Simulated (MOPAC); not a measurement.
# PM6-D3H4 run of SnCl3 (SMILES [Cl][Sn]([Cl])[Cl])

Aim: the vertical ionisation energy of SnCl3 at PM6-D3H4, from 2 runs. 

The results are computed with MOPAC 23.2.5.

7 further runs of the same task are left out: 7 set aside as unsound or not needed.

## Step 1: The system as given

SnCl3: 4 atoms, total charge 0, spin state doublet. SMILES: `[Cl][Sn]([Cl])[Cl]`. Geometry: optimised at PM6-D3H4.

Bond lengths: Cl1–Sn2 2.328 Å, Sn2–Cl3 2.328 Å, Sn2–Cl4 2.328 Å. Angles: Cl1–Sn2–Cl3 112.3°, Cl1–Sn2–Cl4 112.3°, Cl3–Sn2–Cl4 112.3°.

## Step 2: Vibrational wavenumbers at PM6-D3H4

File job.mop:

```
THERMO(200,600,200) FORCE UHF PM6-D3H4 AUX(PRECISION=6) THREADS=1


Cl 0.631393 1 0.518864 1 2.076704 1
Sn -0.476838 1 -0.108702 1 0.127849 1
Cl 0.334224 1 -2.108444 1 -0.745790 1
Cl -0.514821 1 1.597150 1 -1.456045 1
```

On the command line:

```sh
$ mopac job.mop
```

job.out:

```text
MOPAC v23.2.5
PM6-D3H4 CALCULATION RESULTS
[...]
           Empirical Formula: Cl3 Sn  =     4 atoms
      MOLECULAR POINT GROUP   :   C3v
[...]
 DIPOLE           X         Y         Z       TOTAL
 POINT-CHG.     1.035    -1.544     3.149     3.657
 HYBRID        -0.320     0.478    -0.974     1.131
 SUM            0.715    -1.066     2.175     2.526
          GRADIENT NORM =   0.01375
[...]
          ZERO POINT ENERGY       1.893 KCAL/MOL
[...]
 FREQUENCY            87.66         Sn2 -- Cl4         +51.7% (105.3%)      0.0%
[...]
 FREQUENCY            90.20         Cl1 -- Sn2         +33.3% ( 79.3%)      0.5%
[...]
 FREQUENCY           336.41         Cl1 -- Sn2         +33.3% ( 56.1%)     85.7%
[...]
 FREQUENCY           361.16         Sn2 -- Cl3         +49.3% ( 76.9%)     93.9%
[...]
   TEMP. (K)   PARTITION FUNCTION   H.O.F.    ENTHALPY  HEAT CAPACITY ENTROPY
                                   KCAL/MOL   CAL/MOLE    CAL/K/MOL  CAL/K/MOL
 298.00  VIB.     0.4352D+02                  2097.6963    10.5779    14.5373
         ROT.     0.1696D+06                   888.2803     2.9808    26.9094
         INT.     0.7382D+07                  2985.9766    13.5587    41.4467
         TRA.     0.3264D+28                  1480.4672     4.9680    42.1337
         TOT.                      -66.648    4466.4438    18.5268    83.5804
 200.00  VIB.     0.1227D+02                  1112.6726     9.3411    10.5454
         ROT.     0.9326D+05                   596.1613     2.9808    25.7208
[...]
           FORCE CONSTANT IN CARTESIAN COORDINATES (Millidynes/A)
    ATOM   CHEMICAL       X               Y               Z
   NUMBER   SYMBOL  FORCE CONSTANT  FORCE CONSTANT  FORCE CONSTANT
      1      Cl        2.022708        0.072347        0.047669
      2      Sn        2.602605        2.408390        1.294195
      3      Cl        0.356073        1.738982        0.047669
      4      Cl        0.356008        0.693887        1.092828
[...]
 * JOB ENDED NORMALLY *
[...]
```

Run time: 0.26 s. Hardware: 1 thread of Arm Neoverse N1, shared host.

## Step 3: The singlet cation: a single-point energy at PM6-D3H4

File cl3sn.mop:

```
1SCF DISP CHARGE=1 PM6-D3H4 AUX(PRECISION=6) T=10M THREADS=1
Cl3Sn energy

Cl     0.631393 1     0.518864 1     2.076704 1
Sn    -0.476838 1    -0.108702 1     0.127849 1
Cl     0.334224 1    -2.108444 1    -0.745790 1
Cl    -0.514821 1     1.597150 1    -1.456045 1
```

On the command line:

```sh
$ mopac cl3sn.mop
```

cl3sn.out:

```text
MOPAC v23.2.5
PM6-D3H4 CALCULATION RESULTS
[...]
           Empirical Formula: Cl3 Sn  =     4 atoms
      MOLECULAR POINT GROUP   :   C3v
[...]
     SCF FIELD WAS ACHIEVED
[...]
                              SUM =        142.78536 KCAL/MOL = FINAL HEAT OF FORMATION
          TOTAL ENERGY            =       -830.76293 EV
          ELECTRONIC ENERGY       =      -1795.21831 EV
          CORE-CORE REPULSION     =        964.45537 EV
          COSMO AREA              =        140.83 SQUARE ANGSTROMS
          COSMO VOLUME            =        134.04 CUBIC ANGSTROMS
          IONIZATION POTENTIAL    =         16.612610 EV
          HOMO LUMO ENERGIES (EV) =        -16.613 -8.956
          NO. OF FILLED LEVELS    =         12
          MOLECULAR WEIGHT        =        225.0490         POINT GROUP:  C3v
[...]
                             CARTESIAN COORDINATES
   1   Cl        0.631393000     0.518864000     2.076704000
   2   Sn       -0.476838000    -0.108702000     0.127849000
   3   Cl        0.334224000    -2.108444000    -0.745790000
   4   Cl       -0.514821000     1.597150000    -1.456045000
           Empirical Formula: Cl3 Sn  =     4 atoms
      MOLECULAR POINT GROUP   :   C3v
[...]
              NET ATOMIC CHARGES AND DIPOLE CONTRIBUTIONS
  ATOM NO.   TYPE          CHARGE      No. of ELECS.   s-Pop       p-Pop       d-Pop
    1         Cl          -0.184559        7.1846     1.99813     5.18386     0.00257
    2         Sn           1.553687        2.4463     1.14915     1.29716
    3         Cl          -0.184558        7.1846     1.99813     5.18386     0.00257
    4         Cl          -0.184571        7.1846     1.99813     5.18387     0.00257
 DIPOLE           X         Y         Z       TOTAL
 POINT-CHG.    -3.091    -0.548     0.836     3.249
 HYBRID        -0.329    -0.058     0.089     0.346
 SUM           -3.420    -0.607     0.925     3.595
[...]
 * JOB ENDED NORMALLY *
[...]
```

Run time: 0.04 s. Hardware: 1 thread of Arm Neoverse N1, shared host.

## Step 4: Results

Level: PM6-D3H4.

| quantity | value |
| --- | --- |
| run 2, PM6-D3H4: heat of formation | -66.6 kcal/mol |
| singlet cation: total energy | -30.52997 Eh |
| singlet cation: HOMO energy | -16.61 eV |
| singlet cation: LUMO energy | -8.96 eV |
| singlet cation: HOMO–LUMO gap | 7.66 eV |
| singlet cation: dispersion energy | -1.46 kJ/mol |
| singlet cation: heat of formation | 142.8 kcal/mol |
| vertical ionisation energy (to the singlet cation) | 9.082 eV |

In words: The vertical ionisation energy comes to 9.08 eV (209 kcal/mol). Only the singlet of the ionised species was computed; a triplet could lie lower.
